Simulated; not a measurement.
# SrTi2: a trial structure relaxed, part 2 of 2

Aim: relax SrTi2 from this start, cubic Laves (C15) type (Fd-3m, No. 227), and see where it ends.

DFT PBE, scalar-relativistic, plane waves, PAW. Earlier steps stand in the parts before.

## Step 4: Relaxing cell and atoms

Contents of input.yaml:

```yaml
crystal:
  lattice:
    - [0.0, 4.2721095041, 4.2721095041]
    - [4.2721095041, 0.0, 4.2721095041]
    - [4.2721095041, 4.2721095041, 0.0]
  atoms:
    - { symbol: Sr, position: [0.5, 0.5, 0.5] }
    - { symbol: Sr, position: [0.75, 0.75, 0.75] }
    - { symbol: Ti, position: [0.125, 0.125, 0.125] }
    - { symbol: Ti, position: [0.625, 0.125, 0.125] }
    - { symbol: Ti, position: [0.125, 0.125, 0.625] }
    - { symbol: Ti, position: [0.125, 0.625, 0.125] }
basis:
  ecutwfc: 420
kpoints:
  mp_grid: { grid: [8, 8, 8] }
hamiltonian:
  xc: pbe
scf:
  occupations: { method: gaussian, width: 0.1 }
output:
  forces: true
  stress: true
  eigenvalues: true
relax:
  adjacent_minimum: "off"
  f_tol: 0.01
  max_steps: 80
  cell: { stress_tol: 0.05 }
```

On the command line:

```
$ dft run input.yaml --threads 1 --pin off --max-ram 2560MiB --backend cpu --events-out ev --progress --plain --runs-dir out
```

The log of the run (excerpt; [...] marks lines left out):

```text
Warning: RAYON_NUM_THREADS=1 ignored (pool sized by the plan → 1); use --threads N
[...]
Pseudopotentials: kind: paw
Pseudopotential: Sr, paw, valence charge 10, recommended cutoff 420 eV (normal), Sr.paw
Pseudopotential: Ti, paw, valence charge 12, recommended cutoff 420 eV (normal), Ti.paw
Functional definition: PBE
[...]
Crystal: 6 atoms, lattice volume = 155.940 Å³
Basis set: ecut = 420 eV, 3071 PW (Γ), exchange–correlation on 90×90×90 points (8 copies of the dense FFT grid, shifted against one another)
Bands: 41, of which v1, the nominal top of the filled ones, is band 34 counted from 1 (33 counted from 0)
Symmetry: 48 space group operations
Space group: Fd-3m (ITA 227), of the structure as read, at distance tolerance 5.4e-5 Å
k-points: 29 of 512
[...]
SCF iter   1: F=—  HF=-17082.931832 eV  |F-HF|=—  |Δ(HF+E_count)|=         —  Δρ=1.24e-2  dr2=5.44e-1  ethr=1.77e-3  ⟨swp⟩=6.7  Hψ=5432  notcnv=0
[...]
--- Stress (GPa, compression-positive) ---
       -0.016912       0.000000       0.000000
        0.000000      -0.016912       0.000000
        0.000000       0.000000      -0.016912
  P = ⅓ Tr σ = -0.0169 GPa (-0.169 kbar)
--- Band table (eV; the first three rows and the last of 29) ---
[...]
--- Relaxed structure (2 steps of the walk, 2 accepted, 1 SCFs on fresh bases) ---
  F+E_penalty+E_count = -17082.85396374 eV   max|allowed force component| = 2.968e-17 eV/Å   (the final SCF, on the basis selected at the relaxed cell)
  cell:  # Å, volume = 156.4912 Å³
    - [-8.916901057567281e-35, 4.277138803310137, 4.277138803310137]
    - [4.277138803310137, -8.916901057567282e-35, 4.277138803310137]
    - [4.277138803310137, 4.277138803310137, 1.2738430082238974e-35]
  atoms:
    - { symbol: Sr, position: [0.5, 0.5, 0.5] }
    - { symbol: Sr, position: [0.7499999999999999, 0.7499999999999999, 0.7499999999999999] }
    - { symbol: Ti, position: [0.125, 0.125, 0.125] }
    - { symbol: Ti, position: [0.625, 0.125, 0.125] }
    - { symbol: Ti, position: [0.125, 0.125, 0.625] }
    - { symbol: Ti, position: [0.125, 0.625, 0.125] }
```

Wall time 45 s (1 thread of Arm Neoverse V1, shared host); peak memory 0.48 GiB.

The steps of the relaxation:

| step | E - E(step 1) (eV/cell) | largest force component (eV/Å) | pressure (GPa) | volume (Å³) |
| --- | --- | --- | --- | --- |
| 1 | 0.0000 | 0.0000 | 0.15 | 155.94 |
| 2 | -0.0002 | 0.0000 | -0.02 | 156.49 |
| 3 | -0.0002 | 0.0000 | -0.02 | 156.49 |

Step 1 is the start. Step 3 repeats the geometry before it on a plane-wave basis chosen anew for that cell, so its energy need not be comparable with the rows above.

Lengths and angles in the start's conventional setting:

|  | before | after | change |
| --- | --- | --- | --- |
| a (Å) | 8.544 | 8.554 | +0.1 % |
| b (Å) | 8.544 | 8.554 | +0.1 % |
| c (Å) | 8.544 | 8.554 | +0.1 % |
| volume (Å³/atom) | 25.99 | 26.08 | +0.4 % |
| shortest distance (Å) | 3.021 | 3.024 | +0.1 % |
| space group (0.01 Å) | Fd-3m | Fd-3m | same |

Forces and stress were held to the start's 48 operations: a distortion of lower symmetry was not tested.

## Step 5: Variant: xc_grid 3

Edit input.yaml of step 4 so:

```diff
@@ -2,5 +2,5 @@
   lattice:
-    - [0.0, 4.2721095041, 4.2721095041]
-    - [4.2721095041, 0.0, 4.2721095041]
-    - [4.2721095041, 4.2721095041, 0.0]
+    - [0.0, 4.2771388033, 4.2771388033]
+    - [4.2771388033, 0.0, 4.2771388033]
+    - [4.2771388033, 4.2771388033, 0.0]
   atoms:
@@ -14,2 +14,3 @@
   ecutwfc: 420
+  xc_grid: 3
 kpoints:
@@ -22,8 +23,3 @@
   forces: true
+  eigenvalues: true
   stress: true
-  eigenvalues: true
-relax:
-  adjacent_minimum: "off"
-  f_tol: 0.01
-  max_steps: 80
-  cell: { stress_tol: 0.05 }
```

On the command line:

```
$ dft run input.yaml --threads 1 --pin off --max-ram 2560MiB --backend cpu --events-out ev --progress --plain --runs-dir out
```

The log of the run (excerpt; [...] marks lines left out):

```text
Warning: RAYON_NUM_THREADS=1 ignored (pool sized by the plan → 1); use --threads N
[...]
Pseudopotentials: kind: paw
Pseudopotential: Sr, paw, valence charge 10, recommended cutoff 420 eV (normal), Sr.paw
Pseudopotential: Ti, paw, valence charge 12, recommended cutoff 420 eV (normal), Ti.paw
Functional definition: PBE
[...]
Crystal: 6 atoms, lattice volume = 156.491 Å³
Basis set: ecut = 420 eV, 3119 PW (Γ), exchange–correlation on 135×135×135 points (27 copies of the dense FFT grid, shifted against one another)
Bands: 41, of which v1, the nominal top of the filled ones, is band 34 counted from 1 (33 counted from 0)
Symmetry: 48 space group operations
Space group: Fd-3m (ITA 227), of the structure as read, at distance tolerance 5.4e-5 Å
k-points: 29 of 512
[...]
SCF iter   1: F=—  HF=-17082.930759 eV  |F-HF|=—  |Δ(HF+E_count)|=         —  Δρ=1.23e-2  dr2=5.37e-1  ethr=1.77e-3  ⟨swp⟩=7.2  Hψ=5474  notcnv=0
[...]
SCF iter   8: F=-17082.853966 eV  HF=-17082.853966 eV  |F-HF|=8.51e-10  |Δ(HF+E_count)|=   4.72e-8  Δρ=1.73e-6  dr2=5.05e-9  ethr=1.47e-10  ⟨swp⟩=8.7  Hψ=4854  notcnv=0
[...]
SCF converged after 8 iterations
Free energy (F): -17082.853966 eV
[...]
E sigma→0 (E₀):  -17082.803431 eV
Entropy (-TS):   -0.101070 eV (-16.845 meV/atom)
Fermi energy:    9.475467 eV
[...]
--- Forces (eV/Å), atoms counted from 1 ---
  atom   1  Sr    -0.00000000     0.00000000     0.00000000
  atom   2  Sr     0.00000000     0.00000000     0.00000000
  atom   3  Ti     0.00000000     0.00000000    -0.00000000
  atom   4  Ti     0.00000000    -0.00000000     0.00000000
  atom   5  Ti     0.00000000    -0.00000000    -0.00000000
  atom   6  Ti     0.00000000    -0.00000000    -0.00000000
[...]
--- Stress (GPa, compression-positive) ---
       -0.016916       0.000000       0.000000
        0.000000      -0.016916       0.000000
        0.000000      -0.000000      -0.016916
  P = ⅓ Tr σ = -0.0169 GPa (-0.169 kbar)
--- Band table (eV; the first three rows and the last of 29) ---
[...]
```

Wall time 14 s (1 thread of Arm Neoverse V1, shared host); peak memory 0.54 GiB.

```csv
run,ending,energy change,pressure (GPa),gap (eV),force (eV/Å),cycles,time
step 4,converged,0,0.0,0.00,0.00,-,45 s
variant,converged,0.0 meV/atom,0.0,0.00,0.00,8,14 s
```

Changing the numerical grids leaves the energy as it was (0.0 meV/atom).

## Step 6: Results

What follows sums up all 2 parts. Changes of volume or cell count from the first structure of part 1.

Formation energies count from the elements, computed with the same settings in runs not shown here.

```
                          quantity                                                                      value
               cell (conventional)  a = 8.554 Å, b = 8.554 Å, c = 8.554 Å, α = 90.00°, β = 90.00°, γ = 90.00°
                       space group                                                            Fd-3m (No. 227)
                            volume                                                              26.08 Å³/atom
                   gap on the mesh                                                               none (metal)
formation energy from the elements                                                             +0.718 eV/atom
```

**Reading.** The space group stayed Fd-3m, and from the first guess the volume went from 20.73 to 26.08 Å³/atom. The formation energy of +0.72 eV/atom is positive, so the elements lie lower than this structure; another structure of the compound can lie lower.
